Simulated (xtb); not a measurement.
# GFN2-xTB run of CH3ClNPSi (SMILES P[Si]1(Cl)C=N1)

We compute a geometry optimisation of CH3ClNPSi. 

The calculation is run with xtb 6.7.1.

6 further runs of the same task are left out: 2 that didn't finish, 4 set aside as unsound or not needed.

## Step 1: The system as given

CH3ClNPSi has 8 atoms, charge 0, and is taken as a singlet. As SMILES, `P[Si]1(Cl)C=N1`. The shape comes from a force field and isn't a relaxed structure. This is one conformer, not always the lowest. The run starts from this shape.

Bond lengths: P1–Si2 2.148 Å, Si2–Cl3 2.007 Å, Si2–C4 1.660 Å, Si2–N5 1.840 Å, C4–N5 1.259 Å, P1–H6 1.475 Å, P1–H7 1.405 Å, C4–H8 1.116 Å. Some angles: P1–Si2–Cl3 112.2°, P1–Si2–C4 125.2°, P1–Si2–N5 100.8°, Cl3–Si2–C4 115.9°, Cl3–Si2–N5 106.2°, C4–Si2–N5 41.8°, Si2–C4–N5 76.8°, Si2–N5–C4 61.4°, Si2–P1–H6 97.3°, Si2–P1–H7 98.3°.

## Step 2: A structure relaxation at GFN2-xTB

Input file mol.xyz:

```xyz
8

P      0.76020     1.70280    -0.31880
Si     0.48570    -0.22350     0.59100
Cl     2.14880    -1.34470     0.51050
C     -0.94890    -1.05630     0.65400
N     -0.70850    -0.98980    -0.58030
H     -0.66680     2.05520    -0.44550
H      0.84960     1.28460    -1.65740
H     -1.82800    -1.48530     1.19060
```

Run with:

```bash
xtb mol.xyz --json --opt --uhf 0 | tee xtb.out
```

The program printed:

```text
* xtb version 6.7.1
[...]
          :  # basis functions                  41          :
[...]
          :  # electrons                        28          :
[...]
          :  Hamiltonian                  GFN2-xTB          :
[...]
          :  net charge                          0          :
          :  unpaired electrons                  0          :
[...]
   *** convergence criteria satisfied after 16 iterations ***
[...]
   *** GEOMETRY OPTIMIZATION CONVERGED AFTER 14 ITERATIONS ***
[...]
   *** convergence criteria satisfied after 3 iterations ***
[...]
         ::                     SUMMARY                     ::
         :::::::::::::::::::::::::::::::::::::::::::::::::::::
         :: total energy             -15.325239981844 Eh    ::
         :: gradient norm              0.000979082900 Eh/a0 ::
         :: HOMO-LUMO gap              2.243554762092 eV    ::
         ::.................................................::
         :: SCC energy               -15.442473482704 Eh    ::
         :: -> isotropic ES            0.025678936523 Eh    ::
         :: -> anisotropic ES         -0.000357498505 Eh    ::
         :: -> anisotropic XC          0.009635833624 Eh    ::
         :: -> dispersion             -0.006609547466 Eh    ::
         :: repulsion energy           0.117233500860 Eh    ::
         :: add. restraining           0.000000000000 Eh    ::
         :: total charge               0.000000000000 e     ::
         :::::::::::::::::::::::::::::::::::::::::::::::::::::
[...]
        14        2.0000           -0.3605002              -9.8097 (HOMO)
        15                         -0.2780511              -7.5662 (LUMO)
[...]
     #   Z          covCN         q      C6AA      α(0)
     1  15          2.885    -0.156   167.473    23.254
     2  14          3.431     0.488   104.634    20.005
     3  17          0.805    -0.209   105.625    15.722
     4   6          2.718    -0.013    28.321     8.712
     5   7          1.726    -0.272    27.813     7.802
     6   1          0.977     0.035     2.514     2.478
     7   1          0.977     0.057     2.232     2.335
     8   1          0.926     0.071     2.079     2.255
[...]
     #   Z sym  total        # sym  WBO       # sym  WBO       # sym  WBO
 ---------------------------------------------------------------------------
     1  15      3.057 --     6      0.982     7      0.975     2      0.869
     2  14      3.891 --     3      1.049     5      1.006     4      0.905
                             1      0.869
     3  17      1.245 --     2      1.049
     4   6      3.873 --     5      1.908     8      0.944     2      0.905
     5   7      3.058 --     4      1.908     2      1.006
     6   1      0.999 --     1      0.982
     7   1      0.997 --     1      0.975
     8   1      0.995 --     4      0.944
 ---------------------------------------------------------------------------
[...]
molecular dipole:
                 x           y           z       tot (Debye)
 q only:       -0.395       0.506       0.189
   full:       -0.325       0.539       0.305       1.779
molecular quadrupole (traceless):
[...]
          | TOTAL ENERGY              -15.325239981844 Eh   |
          | GRADIENT NORM               0.000979082900 Eh/α |
          | HOMO-LUMO GAP               2.243554762092 eV   |
           -------------------------------------------------
[...]
```

Standard error:

```text
normal termination of xtb
```

It also wrote xtbopt.xyz:

```text
8
 energy: -15.325239981844 gnorm: 0.000979082900 xtb: 6.7.1 (unknown-commit)
P            0.80872427290562        1.79247695279009       -0.34527037986391
Si           0.55549874901423       -0.35888409555332        0.17438923518198
Cl           2.23955944731845       -1.30665956578820        0.74420115409689
C           -1.06027026537104       -1.07069405557036        0.68217505103147
N           -0.77053521776813       -1.37087894393267       -0.53426224223263
H           -0.55271576411021        2.05334439558055       -0.31386089218097
H            0.79205001973696        1.58068897541513       -1.71569020975165
H           -1.92021124172578       -1.37639366294118        1.25241828371893
```

It took 0.095 s on 1 thread of Arm Neoverse V2, shared host.

Steps, from the record of the run:

| step | energy from the first frame kept (eV) |
| --- | --- |
| 0 | 0.0000 |
| 1 | -0.8195 |
| 2 | -0.9257 |
| 3 | -0.9598 |
| 4 | -0.9718 |
| 5 | -0.9840 |
| 6 | -1.0026 |
| 7 | -1.0124 |
| 8 | -1.0178 |
| 9 | -1.0225 |
| 10 | -1.0238 |
| 11 | -1.0246 |
| 12 | -1.0248 |
| 13 | -1.0250 |

After the run. Bond lengths: P1–Si2 2.228 Å, Si2–Cl3 2.015 Å, Si2–C4 1.837 Å, Si2–N5 1.812 Å, C4–N5 1.286 Å, P1–H6 1.387 Å, P1–H7 1.387 Å, C4–H8 1.076 Å. Some angles: P1–Si2–Cl3 115.2°, P1–Si2–C4 122.6°, P1–Si2–N5 122.1°, Cl3–Si2–C4 118.3°, Cl3–Si2–N5 117.4°, C4–Si2–N5 41.3°, Si2–C4–N5 68.3°, Si2–N5–C4 70.4°, Si2–P1–H6 93.7°, Si2–P1–H7 94.7°.

## Step 3: Outcome

At GFN2-xTB:

| quantity | value |
| --- | --- |
| total energy at the end | -15.32524 Eh |
| dipole moment | 1.78 D |
| HOMO energy | -9.81 eV |
| LUMO energy | -7.57 eV |
| HOMO–LUMO gap | 2.24 eV |
| dispersion energy | -17.35 kJ/mol |
| mean polarisability (D4 model) | 82.6 bohr³ |

At the final geometry: Bond lengths: P1–Si2 2.228 Å, Si2–Cl3 2.015 Å, Si2–C4 1.837 Å, Si2–N5 1.812 Å, C4–N5 1.286 Å, P1–H6 1.387 Å, P1–H7 1.387 Å, C4–H8 1.076 Å. Some angles: P1–Si2–Cl3 115.2°, P1–Si2–C4 122.6°, P1–Si2–N5 122.1°, Cl3–Si2–C4 118.3°, Cl3–Si2–N5 117.4°, C4–Si2–N5 41.3°, Si2–C4–N5 68.3°, Si2–N5–C4 70.4°, Si2–P1–H6 93.7°, Si2–P1–H7 94.7°. The optimisation took 14 steps and changed the energy by -1.025 eV.
